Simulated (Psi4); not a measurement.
# B2H2F2 (SMILES BB(F)F): CAM-LDA0/cc-pV(T+d)Z (density fitting)

What is the vertical singlet–triplet gap of B2H2F2 at CAM-LDA0/cc-pV(T+d)Z (density fitting)? 

The calculation is run with Psi4 1.11.

2 further runs of the same task are left out: 1 that didn't finish, 1 set aside as unsound or not needed.

### 1 The structure to begin with

B2H2F2 has 6 atoms, charge 0, and is taken as a singlet. As SMILES, `BB(F)F`. The coordinates come from a GFN2-xTB relaxation.

Bond lengths: B1–B2 1.666 Å, B2–F3 1.327 Å, B2–F4 1.326 Å, B1–H5 1.168 Å, B1–H6 1.168 Å. Angles: B1–B2–F3 124.1°, B1–B2–F4 124.5°, F3–B2–F4 111.4°, B2–B1–H5 121.9°, B2–B1–H6 121.9°, H5–B1–H6 116.2°.

### 2 Energy and forces at CAM-LDA0/cc-pV(T+d)Z (density fitting)

calc.inp reads:

```
memory 1.6 GB

molecule m {
  0 1
  B     -0.384060     0.723310    -0.312960
  B      0.345050    -0.650110     0.286370
  F      0.646000    -1.713150    -0.448520
  F      0.700630    -0.821130     1.551970
  H     -1.545580     0.840870    -0.348270
  H      0.237960     1.620200    -0.728600
}

set scf_type df

gradient('cam-lda0/cc-pV(T+d)Z')
print_variables()
```

Run with:

```console
$ psi4 -i calc.inp -o calc.out -n 1
```

calc.out, shortened:

```text
[...]
  Running in c1 symmetry.
[...]
  Nuclear repulsion =   93.948527783027771
[...]
  Multiplicity = 1
[...]
  Nalpha       = 15
  Nbeta        = 15
[...]
    Number of basis functions: 148
[...]
    0.2500   Short-range LDA exchange with error function kernel (erfc) [omega = 0.3333]
[...]
   @DF-RKS iter   1:  -249.59831018314546   -8.17633e-01   3.16750e-03 ADIIS/DIIS
[...]
   @DF-RKS iter  10:  -249.67795809621683   -1.16813e-11   6.30141e-09 DIIS
[...]
    Orbital Energies [Eh]
    ---------------------
    Doubly Occupied:
       1A    -24.723791     2A    -24.723430     3A     -6.880442
       4A     -6.812486     5A     -1.321631     6A     -1.284245
       7A     -0.661242     8A     -0.616759     9A     -0.600824
      10A     -0.564275    11A     -0.543180    12A     -0.505803
      13A     -0.486800    14A     -0.429707    15A     -0.397832
[...]
  @DF-RKS Final Energy:  -249.67795809621683
   => Energetics <=
    Nuclear Repulsion Energy =             93.9485277830277710
    One-Electron Energy =                -532.5494682723754067
    Two-Electron Energy =                 209.1735640279601114
    DFT Exchange-Correlation Energy =     -20.2505816348293024
    Empirical Dispersion Energy =           0.0000000000000000
    VV10 Nonlocal Energy =                  0.0000000000000000
    Total Energy =                       -249.6779580962168268
[...]
 Multipole Moments:
 ------------------------------------------------------------------------------------
     Multipole            Electronic (a.u.)      Nuclear  (a.u.)        Total (a.u.)
 ------------------------------------------------------------------------------------
 L = 1.  Multiply by 2.5417464519 to convert [e a0] to [Debye]
 Dipole X            :          1.4561427           -1.7215616           -0.2654189
 Dipole Y            :         -2.7402736            3.2402094            0.4999357
 Dipole Z            :          1.2074255           -1.4191869           -0.2117615
 Magnitude           :                                                    0.6043392
[...]
    0.2500   Short-range LDA exchange with error function kernel (erfc) [omega = 0.3333]
[...]
  -Total Gradient:
     Atom            X                  Y                   Z
    ------   -----------------  -----------------  -----------------
       1       -0.003416682052     0.006691519125    -0.002723062459
       2       -0.012980274071     0.024346597881    -0.009867084896
       3        0.005807177997    -0.011897658476     0.002619194574
       4        0.005847159420    -0.010046741662     0.006190280098
       5        0.012627350717    -0.000157991487    -0.000286190318
       6       -0.007803366689    -0.009085136146     0.004132555048
[...]
```

Wall time 7.5 s (1 thread of Intel Xeon 6975P-C (Granite Rapids), shared host); peak memory 0.5 GiB.

### 3 The triplet at the same level

b2f2h2.py reads:

```python
import psi4

psi4.set_memory('1600 MB')
psi4.set_num_threads(1)
psi4.core.set_output_file('b2f2h2.out', False)

molecule = psi4.geometry("""
0 3
B     -0.384060     0.723310    -0.312960
B      0.345050    -0.650110     0.286370
F      0.646000    -1.713150    -0.448520
F      0.700630    -0.821130     1.551970
H     -1.545580     0.840870    -0.348270
H      0.237960     1.620200    -0.728600
""")

psi4.set_options({
    'reference': 'uks',
    'scf_type': 'df',
})

energy_value = psi4.gradient('cam-lda0/cc-pV(T+d)Z', molecule=molecule)
print('gradient / Eh bohr^-1')
print(energy_value.np.round(6))
```

Run with:

```console
$ python b2f2h2.py
```

b2f2h2.out, shortened:

```text
[...]
  Running in c1 symmetry.
[...]
  Nuclear repulsion =   93.948527783027771
[...]
  Multiplicity = 3
[...]
  Nalpha       = 16
  Nbeta        = 14
[...]
    Number of basis functions: 148
[...]
    0.2500   Short-range LDA exchange with error function kernel (erfc) [omega = 0.3333]
[...]
   @DF-UKS iter   1:  -249.42355380284889   -6.42877e-01   2.94687e-03 DIIS/ADIIS
[...]
   @DF-UKS iter  13:  -249.51469446155588   -3.56692e-11   6.04006e-09 DIIS
[...]
   @S^2 Observed:                2.003882742E+00
[...]
  @DF-UKS Final Energy:  -249.51469446155588
   => Energetics <=
    Nuclear Repulsion Energy =             93.9485277830277710
    One-Electron Energy =                -531.4435273655533365
    Two-Electron Energy =                 208.1757886051868525
    DFT Exchange-Correlation Energy =     -20.1954834842171671
    Empirical Dispersion Energy =           0.0000000000000000
    VV10 Nonlocal Energy =                  0.0000000000000000
    Total Energy =                       -249.5146944615558766
[...]
 Multipole Moments:
 ------------------------------------------------------------------------------------
     Multipole            Electronic (a.u.)      Nuclear  (a.u.)        Total (a.u.)
 ------------------------------------------------------------------------------------
 L = 1.  Multiply by 2.5417464519 to convert [e a0] to [Debye]
 Dipole X            :          1.7466764           -1.7215616            0.0251148
 Dipole Y            :         -3.2886434            3.2402094           -0.0484340
 Dipole Z            :          1.4419432           -1.4191869            0.0227563
 Magnitude           :                                                    0.0591140
[...]
    0.2500   Short-range LDA exchange with error function kernel (erfc) [omega = 0.3333]
[...]
  -Total Gradient:
     Atom            X                  Y                   Z
    ------   -----------------  -----------------  -----------------
       1        0.023373156510    -0.043875490825     0.018864525404
       2       -0.033803208326     0.063586282569    -0.026480018306
       3        0.012307790709    -0.026927398154     0.001425782940
       4        0.012481147011    -0.019698183239     0.017984396987
       5        0.021144957615     0.025808830202    -0.011739091459
       6       -0.035422229173     0.000955962494     0.000010229723
[...]
```

Standard output:

```text
gradient / Eh bohr^-1
[[ 2.3373e-02 -4.3875e-02  1.8865e-02]
 [-3.3803e-02  6.3586e-02 -2.6480e-02]
 [ 1.2308e-02 -2.6927e-02  1.4260e-03]
 [ 1.2481e-02 -1.9698e-02  1.7984e-02]
 [ 2.1145e-02  2.5809e-02 -1.1739e-02]
 [-3.5422e-02  9.5600e-04  1.0000e-05]]
```

It took 12 s on 1 thread of Intel Xeon 6975P-C (Granite Rapids), shared host; peak memory 0.51 GiB.

### 4 What came out

Level: CAM-LDA0/cc-pV(T+d)Z (density fitting).

| quantity | value |
| --- | --- |
| singlet: total energy | -249.67796 Eh |
| singlet: dipole moment | 1.54 D |
| singlet: HOMO energy | -10.83 eV |
| singlet: LUMO energy | -2.07 eV |
| singlet: HOMO–LUMO gap | 8.76 eV |
| singlet: largest force on an atom | 1.507 eV/Å |
| triplet: total energy | -249.51469 Eh |
| triplet: dipole moment | 0.15 D |
| triplet: HOMO energy (highest over α and β) | -6.54 eV |
| triplet: ⟨S²⟩ | 2.004 |
| triplet: largest force on an atom | 3.945 eV/Å |
| vertical energy of the triplet above the singlet | 4.443 eV |

What this shows: At this shape the triplet lies 4.44 eV (102 kcal/mol) above the singlet. The largest force (singlet) is 1.51 eV/Å: the shape isn't a stationary point for this species at this level.
